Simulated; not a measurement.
**An O vacancy in wurtzite ZnO, 95 atoms, charge 0**

Aim: the barrier for an atom's jump, from a relaxed start and a climbing-image band; single points by other levels frame it (PBEsol and HSE06).

Program: an electronic-structure code, PAW, plane waves. These are calculated values, not measurements.

**1. Starting point**

95 atoms (48 Zn, 47 O); a = 9.690 Å, b = 11.189 Å, c = 10.429 Å, α = 90.00°, β = 90.00°, γ = 90.00°. All atoms were shaken off their sites by about 0.02 Å along each axis; atoms next to an added one may be pushed further to make room. Defect site 1: (0.500, 0.583, 0.439).

The runs, in order: (2) PBEsol relaxation at the single k point (¼, ¼, ¼), on 1 × NVIDIA H100 80GB HBM3 with 4 threads of AMD EPYC 7R13; (3) HSE06 single point at the single k point (¼, ¼, ¼), on 1 × NVIDIA H100 80GB HBM3 with 4 threads of AMD EPYC 7R13; (4) PBEsol band at the single k point (¼, ¼, ¼), on 1 × NVIDIA H100 80GB HBM3 with 4 threads of AMD EPYC 7R13; (5) HSE06 single point at the single k point (¼, ¼, ¼), on 1 × NVIDIA H100 80GB HBM3 with 4 threads of AMD EPYC 7R13.

**2. Relaxing the atoms with PBEsol**

The input, in.yaml:

```yaml
crystal:
  lattice:
    - [9.689772, 0.000000, 0.000000]
    - [0.000000, 11.188785, 0.000000]
    - [0.000000, 0.000000, 10.429038]
  atoms:
    - { symbol: Zn, position: [0.165899, 0.086090, 0.246620] }
    - { symbol: Zn, position: [0.166811, 0.083004, 0.748326] }
    - { symbol: Zn, position: [0.000313, 0.331278, 0.246391] }
    - { symbol: Zn, position: [0.999388, 0.330588, 0.751722] }
    - { symbol: Zn, position: [0.503573, 0.081657, 0.251623] }
    - { symbol: Zn, position: [0.499630, 0.085306, 0.748098] }
    - { symbol: Zn, position: [0.337612, 0.335585, 0.250577] }
    - { symbol: Zn, position: [0.330119, 0.334980, 0.749462] }
    - { symbol: Zn, position: [0.165028, 0.582471, 0.250103] }
    - { symbol: Zn, position: [0.168210, 0.584289, 0.751043] }
    - { symbol: Zn, position: [0.000559, 0.833790, 0.251488] }
    - { symbol: Zn, position: [0.000319, 0.831109, 0.749697] }
    - { symbol: Zn, position: [0.834024, 0.085329, 0.248994] }
    - { symbol: Zn, position: [0.833618, 0.081198, 0.751805] }
    - { symbol: Zn, position: [0.663873, 0.329744, 0.247345] }
    - { symbol: Zn, position: [0.665811, 0.333228, 0.750444] }
    - { symbol: Zn, position: [0.501639, 0.583614, 0.250247] }
    - { symbol: Zn, position: [0.501493, 0.581147, 0.748165] }
    - { symbol: Zn, position: [0.330518, 0.831803, 0.249550] }
    - { symbol: Zn, position: [0.333209, 0.830825, 0.753922] }
    - { symbol: Zn, position: [0.832562, 0.584761, 0.250991] }
    - { symbol: Zn, position: [0.832907, 0.583843, 0.749559] }
    - { symbol: Zn, position: [0.669765, 0.833894, 0.247792] }
    - { symbol: Zn, position: [0.668011, 0.833237, 0.747933] }
    - { symbol: Zn, position: [0.000135, 0.167409, 0.498230] }
    - { symbol: Zn, position: [0.998075, 0.164761, 0.000129] }
    - { symbol: Zn, position: [0.333307, 0.163308, 0.497763] }
    - { symbol: Zn, position: [0.333567, 0.166831, 0.995679] }
    - { symbol: Zn, position: [0.170096, 0.417031, 0.498935] }
    - { symbol: Zn, position: [0.167084, 0.417944, 0.999960] }
    - { symbol: Zn, position: [0.000838, 0.664298, 0.498894] }
    - { symbol: Zn, position: [0.998152, 0.662834, 0.000422] }
    - { symbol: Zn, position: [0.666775, 0.168128, 0.501842] }
    - { symbol: Zn, position: [0.671688, 0.165267, 0.998764] }
    - { symbol: Zn, position: [0.502628, 0.419105, 0.500712] }
    - { symbol: Zn, position: [0.499597, 0.419151, 0.001847] }
    - { symbol: Zn, position: [0.333687, 0.667078, 0.498072] }
    - { symbol: Zn, position: [0.332833, 0.667334, 0.002652] }
    - { symbol: Zn, position: [0.169592, 0.914532, 0.499294] }
    - { symbol: Zn, position: [0.165534, 0.916356, 0.999905] }
    - { symbol: Zn, position: [0.836971, 0.418232, 0.498195] }
    - { symbol: Zn, position: [0.834568, 0.415812, 0.998881] }
    - { symbol: Zn, position: [0.667836, 0.670398, 0.502191] }
    - { symbol: Zn, position: [0.667271, 0.665323, 0.998469] }
    - { symbol: Zn, position: [0.501837, 0.920918, 0.500867] }
    - { symbol: Zn, position: [0.495101, 0.917275, 0.994888] }
    - { symbol: Zn, position: [0.833038, 0.918925, 0.498176] }
    - { symbol: Zn, position: [0.835910, 0.917347, 0.001300] }
    - { symbol: O, position: [0.998931, 0.165717, 0.190380] }
    - { symbol: O, position: [0.001124, 0.164194, 0.688299] }
    - { symbol: O, position: [0.330945, 0.167595, 0.187716] }
    - { symbol: O, position: [0.332187, 0.165950, 0.688608] }
    - { symbol: O, position: [0.168542, 0.417060, 0.189192] }
    - { symbol: O, position: [0.164785, 0.414632, 0.690096] }
    - { symbol: O, position: [0.000145, 0.666114, 0.187385] }
    - { symbol: O, position: [0.000020, 0.669177, 0.688154] }
    - { symbol: O, position: [0.671746, 0.167283, 0.188755] }
    - { symbol: O, position: [0.663721, 0.163151, 0.689616] }
    - { symbol: O, position: [0.502023, 0.417619, 0.190999] }
    - { symbol: O, position: [0.503333, 0.415481, 0.691025] }
    - { symbol: O, position: [0.333965, 0.667344, 0.190234] }
    - { symbol: O, position: [0.329454, 0.669395, 0.692919] }
    - { symbol: O, position: [0.166974, 0.917622, 0.184990] }
    - { symbol: O, position: [0.165682, 0.916026, 0.691014] }
    - { symbol: O, position: [0.832797, 0.417135, 0.189625] }
    - { symbol: O, position: [0.836326, 0.413188, 0.686702] }
    - { symbol: O, position: [0.664014, 0.665480, 0.185417] }
    - { symbol: O, position: [0.665592, 0.665874, 0.688305] }
    - { symbol: O, position: [0.501533, 0.916042, 0.188270] }
    - { symbol: O, position: [0.503213, 0.918581, 0.690452] }
    - { symbol: O, position: [0.835311, 0.914892, 0.188099] }
    - { symbol: O, position: [0.830115, 0.918958, 0.687907] }
    - { symbol: O, position: [0.163870, 0.084998, 0.439394] }
    - { symbol: O, position: [0.164288, 0.083982, 0.939641] }
    - { symbol: O, position: [0.999182, 0.334799, 0.438259] }
    - { symbol: O, position: [0.000236, 0.332843, 0.938937] }
    - { symbol: O, position: [0.499951, 0.083059, 0.437394] }
    - { symbol: O, position: [0.498155, 0.084185, 0.942344] }
    - { symbol: O, position: [0.335264, 0.333963, 0.438300] }
    - { symbol: O, position: [0.332298, 0.334936, 0.937856] }
    - { symbol: O, position: [0.166746, 0.585394, 0.438968] }
    - { symbol: O, position: [0.165213, 0.582799, 0.936655] }
    - { symbol: O, position: [0.998938, 0.831195, 0.439719] }
    - { symbol: O, position: [0.999644, 0.830938, 0.938129] }
    - { symbol: O, position: [0.834463, 0.082301, 0.438597] }
    - { symbol: O, position: [0.836551, 0.084871, 0.937805] }
    - { symbol: O, position: [0.666557, 0.328463, 0.435424] }
    - { symbol: O, position: [0.669469, 0.331391, 0.938746] }
    - { symbol: O, position: [0.498197, 0.579840, 0.939086] }
    - { symbol: O, position: [0.335296, 0.836318, 0.440350] }
    - { symbol: O, position: [0.330307, 0.834026, 0.934046] }
    - { symbol: O, position: [0.830691, 0.582770, 0.440484] }
    - { symbol: O, position: [0.833830, 0.582799, 0.940111] }
    - { symbol: O, position: [0.668421, 0.833703, 0.438664] }
    - { symbol: O, position: [0.666053, 0.833516, 0.937548] }
  symmetry: { detect: false }
kpoints:
  mp_grid: { grid: [1, 1, 1], shift: [0.25, 0.25, 0.25] }
hamiltonian:
  xc: pbesol
scf:
  occupations: { method: fermi_dirac, width: 0.01 }
relax:
  f_tol: 0.03
  max_steps: 80
  escape_saddle: false
  adjacent_minimum: "off"
output:
  forces: true
  eigenvalues: true
  populations: true
```

On the command line:

```bash
dft run in.yaml --threads 4 --pin off --max-ram 61750MiB --runs-dir r --events-out ev --progress --plain --backend cuda --devices 0, --max-vram 37GiB
```

Output:

```text
Pseudopotentials: kind: paw
Functional definition: PBEsol
  exchange = pbesol_x
  correlation = pbesol_c
Crystal: 95 atoms, lattice volume = 1130.683 Å³
Basis set: ecut = 420 eV, 22135 PW (Γ), exchange–correlation on 144×150×144 points (8 copies of the dense FFT grid, shifted against one another)
Bands: 524, of which v1, the nominal top of the filled ones, is band 429 counted from 1 (428 counted from 0)
Symmetry: 1 space group operations
k-points: 1
Non-local potential: Zn, projectors of the file, l = 0: 2, l = 1: 2, l = 2: 3, l = 3: 1
Non-local potential: O, projectors of the file, l = 0: 2, l = 1: 2, l = 2: 1
PAW form: soft (Blöchl's): semilocal exchange-correlation on the pseudo side does not see the compensation charge
PAW frozen core: Zn, regenerated for the run's functional, and the local potential with it (the file was generated under x = pbe(κ = 0.804, μ = 0.2195149727645171), c = pbe(β = 0.06672455060314922))
PAW frozen core: O, regenerated for the run's functional, and the local potential with it (the file was generated under x = pbe(κ = 0.804, μ = 0.2195149727645171), c = pbe(β = 0.06672455060314922))
PAW one-centre angular grid: Zn, 590 points (default); XC on 64 Gauss nodes
PAW one-centre angular grid: O, 110 points (default); XC on 64 Gauss nodes
Initial density: superposition of atomic densities (neutral atoms: chi_scale 0, normalization atom), corrected by the library's trained network
Initial wavefunctions: pseudopotential atomic-orbital guess
Functional: x = pbesol(κ = 0.804, μ = 0.12345679012345678), c = pbesol(β = 0.046)
SCF iter   1: F=—  HF=-183859.736640 eV  |F-HF|=—  |Δ(HF+E_count)|=         —  Δρ=1.54e-2  dr2=2.16e0  ethr=1.77e-3  ⟨swp⟩=6.0  Hψ=1854  notcnv=0  defer=2
preconditioner: auto → Resta (q_TF=auto, 2.606 Å⁻¹)  ε∞=7.7  [insulator: Δε(μ)=1.192 eV  Ē_g=12.479 eV  σ=0.010 eV  W_gap=1.00  n_scr=336 (ndim 8)  ℏωp=32.3 eV  f_vac=0.032  D(μ)=0.00/eV (n_scr^D=0)  ε∞_Penn≈7.7]
SCF iter   2: F=—  HF=-183859.182905 eV  |F-HF|=—  |Δ(HF+E_count)|=   5.54e-1  Δρ=2.13e-3  dr2=3.94e-2  ethr=2.52e-4  ⟨swp⟩=3.0  Hψ=1005  notcnv=0  defer=88
SCF iter   3: F=—  HF=-183859.183329 eV  |F-HF|=—  |Δ(HF+E_count)|=   4.24e-4  Δρ=1.19e-3  dr2=1.81e-2  ethr=4.59e-6  ⟨swp⟩=2.0  Hψ=444  notcnv=0  defer=88
SCF iter   4: F=—  HF=-183859.182598 eV  |F-HF|=—  |Δ(HF+E_count)|=   7.32e-4  Δρ=3.75e-4  dr2=1.34e-3  ethr=2.11e-6  ⟨swp⟩=2.0  Hψ=689  notcnv=0  defer=88
SCF iter   5: F=—  HF=-183859.182679 eV  |F-HF|=—  |Δ(HF+E_count)|=   8.12e-5  Δρ=1.94e-4  dr2=4.37e-4  ethr=1.56e-7  ⟨swp⟩=2.0  Hψ=865  notcnv=0  defer=88
SCF iter   6: F=—  HF=-183859.182700 eV  |F-HF|=—  |Δ(HF+E_count)|=   2.13e-5  Δρ=1.05e-4  dr2=1.26e-4  ethr=5.09e-8  ⟨swp⟩=2.0  Hψ=818  notcnv=0  defer=88
SCF iter   7: F=-183859.182697 eV  HF=-183859.182698 eV  |F-HF|=1.07e-6  |Δ(HF+E_count)|=   1.72e-6  Δρ=2.13e-5  dr2=7.29e-6  ethr=2.62e-9  ⟨swp⟩=10.0  Hψ=3056  notcnv=0
SCF 1 converged in 7 iterations: F = -183859.182697 eV  dr2 = 7.29e-6
relax step   1: F+E_penalty+E_count = -183859.18269735 eV  Δ(F+E_penalty+E_count) = +0.000e0 eV  max|allowed force component| = 1.057e0 eV/Å  Δτ_max = 0.0000 Å  (7 SCF iters, dr2 threshold 2.25e-5 eV, accepted)
[... 11 lines left out ...]
relax step   2: F+E_penalty+E_count = -183859.74759651 eV  Δ(F+E_penalty+E_count) = -5.649e-1 eV  max|allowed force component| = 6.613e-1 eV/Å  Δτ_max = 0.1091 Å  (6 SCF iters, dr2 threshold 6.98e-5 eV, accepted)
[... 4 lines left out ...]
relax step   3: F+E_penalty+E_count = -183860.12889488 eV  Δ(F+E_penalty+E_count) = -3.813e-1 eV  max|allowed force component| = 3.411e-1 eV/Å  Δτ_max = 0.1949 Å  (7 SCF iters, dr2 threshold 2.73e-5 eV, accepted)
[... 8 lines left out ...]
relax step   4: F+E_penalty+E_count = -183860.16519049 eV  Δ(F+E_penalty+E_count) = -3.630e-2 eV  max|allowed force component| = 4.690e-2 eV/Å  Δτ_max = 0.0495 Å  (6 SCF iters, dr2 threshold 3.10e-5 eV, accepted)
[... 10 lines left out ...]
relax step   5: F+E_penalty+E_count = -183860.16837030 eV  Δ(F+E_penalty+E_count) = -3.180e-3 eV  max|allowed force component| = 1.430e-2 eV/Å  Δτ_max = 0.0162 Å  (8 SCF iters, accepted)
SCF converged after 8 iterations
Free energy (F): -183860.168370 eV
Harris-Foulkes:  -183860.168370 eV  (|F-HF|=2.52e-8)
Internal energy: -183860.168370 eV  (E = F + TS)
E sigma→0 (E₀):  -183860.168370 eV
Fermi energy:    8.046016 eV
--- Per-component energies (eV) ---
  E_band       = 1468.315552
  E_kinetic    = 14473.329460
  E_local      = -95424.269205  (includes V_loc(G=0)·N_el)
  E_nonlocal   = 32053.433148
  E_hartree    = 39109.530864
  E_xc         = -9885.560761
  E_vxc        = -6852.622923  (∫ρ·V_xc dr)
  E_paw        = -93308.586571  (= ΣΔE_a)
  E_vpaw       = -21000.719210  (= ΣTr[D̂ρ^β])
  E_aug_tail   = 0.097659  (compensation charges beyond the density's cutoff)
  E_ewald      = -70918.074532
  E_core_change = 39.931568  (= ΣΔE_core)
  E_smearing   = -0.000000  (= −TS)
  E_closure    = 0.000000  (closes the sum)
  Σ components = -183860.168370   (vs F -183860.168370, Δ=0.00e0)
--- Forces (eV/Å), atoms counted from 1 ---
  atom   1  Zn     0.00107141    -0.00094506     0.00184970
  atom   2  Zn     0.00019169    -0.00025354    -0.00186571
  atom   3  Zn     0.00007137     0.00171647     0.00160321
  atom   4  Zn    -0.00061265    -0.00039528    -0.00246238
  atom   5  Zn    -0.00128155    -0.00073897     0.00090500
  atom   6  Zn    -0.00044673    -0.00080754    -0.00062454
  atom   7  Zn    -0.00029876    -0.00078040    -0.00056745
  atom   8  Zn    -0.00039575    -0.00124551    -0.00060172
  atom   9  Zn    -0.00177797    -0.00049628    -0.00087847
  atom  10  Zn    -0.00273795    -0.00176563    -0.00217438
  atom  11  Zn     0.00016199    -0.00030993     0.00054011
  atom  12  Zn    -0.00083524     0.00101185    -0.00174376
  atom  13  Zn    -0.00000294    -0.00129736     0.00100377
  atom  14  Zn     0.00031288    -0.00009310    -0.00307980
  atom  15  Zn     0.00018924     0.00193803     0.00214460
  atom  16  Zn     0.00217575    -0.00054464    -0.00290373
  atom  17  Zn     0.00108582     0.00118151    -0.00050270
  atom  18  Zn     0.00347147     0.00110032     0.00162469
  atom  19  Zn    -0.00014051     0.00195309     0.00031975
  atom  20  Zn     0.00095454     0.00406116    -0.00332619
  atom  21  Zn    -0.00180389    -0.00011345     0.00323009
  atom  22  Zn    -0.00056682     0.00018722    -0.00220926
  atom  23  Zn    -0.00113447    -0.00186664     0.00306559
  atom  24  Zn    -0.00005418    -0.00005692    -0.00138221
  atom  25  Zn    -0.00031977     0.00003535     0.00076287
  atom  26  Zn     0.00046082     0.00099480     0.00052012
  atom  27  Zn     0.00086729    -0.00085550     0.00148993
  atom  28  Zn    -0.00025880     0.00079719     0.00076108
  atom  29  Zn    -0.00225769    -0.00289242     0.00081375
  atom  30  Zn     0.00033636    -0.00050362    -0.00013824
  atom  31  Zn    -0.00368627     0.00102389     0.00010954
  atom  32  Zn    -0.00027648    -0.00020367    -0.00040835
  atom  33  Zn    -0.00048848     0.00014434     0.00019896
  atom  34  Zn    -0.00078674     0.00042650     0.00027803
  atom  35  Zn    -0.00221110    -0.00445613    -0.00005711
  atom  36  Zn     0.00009863     0.00044995     0.00152305
  atom  37  Zn    -0.00787401     0.00226841    -0.00022671
  atom  38  Zn     0.00082461    -0.00007490     0.00010264
  atom  39  Zn    -0.00154874     0.00014510     0.00056206
  atom  40  Zn     0.00013555    -0.00050064    -0.00157738
  atom  41  Zn    -0.00175241     0.00275321     0.00016533
  atom  42  Zn     0.00021061     0.00034135     0.00045081
  atom  43  Zn    -0.00243204     0.00036930    -0.00178397
  atom  44  Zn    -0.00019143     0.00035166     0.00059353
  atom  45  Zn     0.00130493    -0.00025187     0.00093382
  atom  46  Zn     0.00100050    -0.00056011     0.00023865
  atom  47  Zn    -0.00097113    -0.00145813     0.00094787
  atom  48  Zn    -0.00103743    -0.00103062    -0.00148073
  atom  49  O     -0.00031651     0.00017665    -0.00151691
  atom  50  O     -0.00045449    -0.00027841     0.00043045
  atom  51  O      0.00005169     0.00054068    -0.00112252
  atom  52  O     -0.00024045     0.00069671     0.00012055
  atom  53  O     -0.00061134    -0.00022388    -0.00058196
  atom  54  O      0.00009972     0.00189698     0.00086812
  atom  55  O      0.00051187     0.00044701    -0.00078455
  atom  56  O      0.00136413     0.00008708     0.00129563
  atom  57  O      0.00007236    -0.00048139    -0.00079618
  atom  58  O     -0.00003401    -0.00041364     0.00031368
  atom  59  O     -0.00148023     0.00170453     0.00275429
  atom  60  O     -0.00286926     0.00153648    -0.00541388
  atom  61  O      0.00170706    -0.00262301     0.00270496
  atom  62  O      0.00233871    -0.00298029    -0.01059176
  atom  63  O      0.00032026     0.00087598    -0.00027361
  atom  64  O      0.00045498    -0.00044641     0.00116734
  atom  65  O      0.00026694    -0.00097229    -0.00141538
  atom  66  O      0.00007808    -0.00040212     0.00150510
  atom  67  O     -0.00132901     0.00025987     0.00200943
  atom  68  O     -0.00079390     0.00014094     0.00266920
  atom  69  O     -0.00002552    -0.00019832    -0.00104248
  atom  70  O     -0.00140357    -0.00000273     0.00092620
  atom  71  O     -0.00029854     0.00132965    -0.00073605
  atom  72  O      0.00071917    -0.00016012     0.00109262
  atom  73  O     -0.00058042    -0.00058157    -0.00131273
  atom  74  O     -0.00056863    -0.00023036     0.00081814
  atom  75  O      0.00046519    -0.00015206    -0.00064891
  atom  76  O      0.00066415    -0.00083454     0.00096469
  atom  77  O      0.00022684     0.00100779    -0.00095546
  atom  78  O      0.00034412     0.00019573     0.00061994
  atom  79  O      0.00405865     0.00752728     0.00207995
  atom  80  O      0.00037673    -0.00040128     0.00094833
  atom  81  O      0.01429593     0.00141925     0.00150302
  atom  82  O      0.00033301     0.00054588     0.00161935
  atom  83  O      0.00072998    -0.00028902    -0.00052410
  atom  84  O     -0.00060015     0.00029353     0.00204973
  atom  85  O     -0.00007028     0.00073577    -0.00135213
  atom  86  O     -0.00022626     0.00033649     0.00163753
  atom  87  O     -0.00223394     0.00190350    -0.00111131
  atom  88  O     -0.00052807    -0.00072636     0.00096101
  atom  89  O      0.00061838     0.00042439     0.00125700
  atom  90  O      0.00392909    -0.00816737     0.00057232
  atom  91  O     -0.00018332    -0.00025889     0.00219176
  atom  92  O      0.00446370    -0.00167851    -0.00150839
  atom  93  O      0.00070205    -0.00006349     0.00076383
  atom  94  O     -0.00132462    -0.00059198    -0.00158240
  atom  95  O      0.00024930     0.00032596     0.00054285
  max |Σ_I F_I| component: 1.40e-4 eV/Å
--- Band table (eV) ---
  k-point 0: bands = [... 417 lower levels ..., "6.4749", "6.5056", "6.5458", "6.6421", "6.6585", "6.7115", "6.7300", "6.7623", "6.8017", "6.9314", "7.0181", "7.1680", "8.9241", "9.7754", "9.8984", "10.3337", "10.5598", "10.6811", "10.7753", "11.2357", "11.3325", "11.3981", "11.5458", "11.7425", ... 83 higher levels ...]
--- Relaxed structure (5 steps of the walk, 5 accepted, 0 SCFs on fresh bases) ---
  F+E_penalty+E_count = -183860.16837030 eV   max|allowed force component| = 1.430e-2 eV/Å
  atoms:
    - { symbol: Zn, position: [0.1677795548936261, 0.08287515830295283, 0.24967391783811568] }
    - { symbol: Zn, position: [0.1676011671468756, 0.08305647939578102, 0.7486349802583457] }
[... 14 atoms left out ...]
    - { symbol: Zn, position: [0.5000941258140038, 0.5831223251482591, 0.2738221542274043] }
[... 17 atoms left out ...]
    - { symbol: Zn, position: [0.5001319832061989, 0.43673216642709345, 0.49202260327465464] }
[... 1 atom left out ...]
    - { symbol: Zn, position: [0.3509677217244284, 0.656659205272474, 0.4922945953520064] }
[... 5 atoms left out ...]
    - { symbol: Zn, position: [0.6496954946168384, 0.6569944651011828, 0.4924848042816948] }
[... 15 atoms left out ...]
    - { symbol: O, position: [0.500372189367721, 0.42147017790914254, 0.1933792817404908] }
[... 1 atom left out ...]
    - { symbol: O, position: [0.33812009015023947, 0.663999501171618, 0.19368143201386112] }
[... 6 atoms left out ...]
    - { symbol: O, position: [0.6648614850138026, 0.6651451807330693, 0.6829542914732221] }
[... 10 atoms left out ...]
    - { symbol: O, position: [0.33782829430498834, 0.33788144580214674, 0.43992973260633944] }
[... 12 atoms left out ...]
    - { symbol: O, position: [0.8293805836164718, 0.5842758673802475, 0.4398931847073554] }
[... 3 atoms left out; the next input holds them all, rounded ...]
--- Löwdin populations: 95 sites ---
  site symbol       q [e]
     0     Zn     10.5818
     1     Zn     10.5801
[... 14 atoms left out ...]
    16     Zn     10.8132
[... 17 atoms left out ...]
    34     Zn     10.8108
[... 1 atom left out ...]
    36     Zn     10.8037
[... 5 atoms left out ...]
    42     Zn     10.7994
[... 15 atoms left out ...]
    58      O      7.2443
[... 1 atom left out ...]
    60      O      7.2430
[... 6 atoms left out ...]
    67      O      7.2437
[... 10 atoms left out ...]
    78      O      7.2441
[... 12 atoms left out ...]
    91      O      7.2418
[... 3 atoms left out ...]
  spilling = 0.010382 (of n_electrons = 858.000000)
```

Run time: 14 s. Hardware: 1 × NVIDIA H100 80GB HBM3 with 4 threads of AMD EPYC 7R13, shared host; peak host memory 1.4 GiB.

The walk:

```
accepted step  energy change (eV)  largest force component (eV/Å)  SCF cycles
            1               0.000                           1.057           7
            2              -0.565                           0.661           6
            3              -0.946                           0.341           7
            4              -0.982                           0.047           6
            5              -0.986                           0.014           8
```

Largest shifts, less the median shift:

```
atom  shift (Å)      dx      dy      dz
Zn43      0.254  -0.177  -0.149  -0.103
Zn17      0.245  -0.017  -0.005   0.244
Zn35      0.220  -0.026   0.198  -0.092
Zn37      0.211   0.166  -0.116  -0.062
 O62      0.130   0.057  -0.047  -0.107
 O87      0.126  -0.040   0.110   0.045
 O60      0.105  -0.032   0.043  -0.090
 O90      0.100   0.004  -0.099  -0.008
```

Neighbours of the vacant site, before and after:

```
atom  before (Å)  after (Å)  own shift (Å)
Zn17       1.966      1.720          0.246
Zn35       1.948      1.732          0.218
Zn37       1.964      1.752          0.213
Zn43       2.008      1.760          0.252
 O67       3.217      3.130          0.093
 O61       3.192      3.132          0.066
 O59       3.180      3.135          0.052
 O60       3.233      3.136          0.103
```

Top filled level 7.168 eV, lowest empty level 8.924 eV: 1.76 eV apart at the single k point (¼, ¼, ¼). This point lies off Γ, so the spacing can exceed the gap by much.

(Part 1 of 4 ends here.)
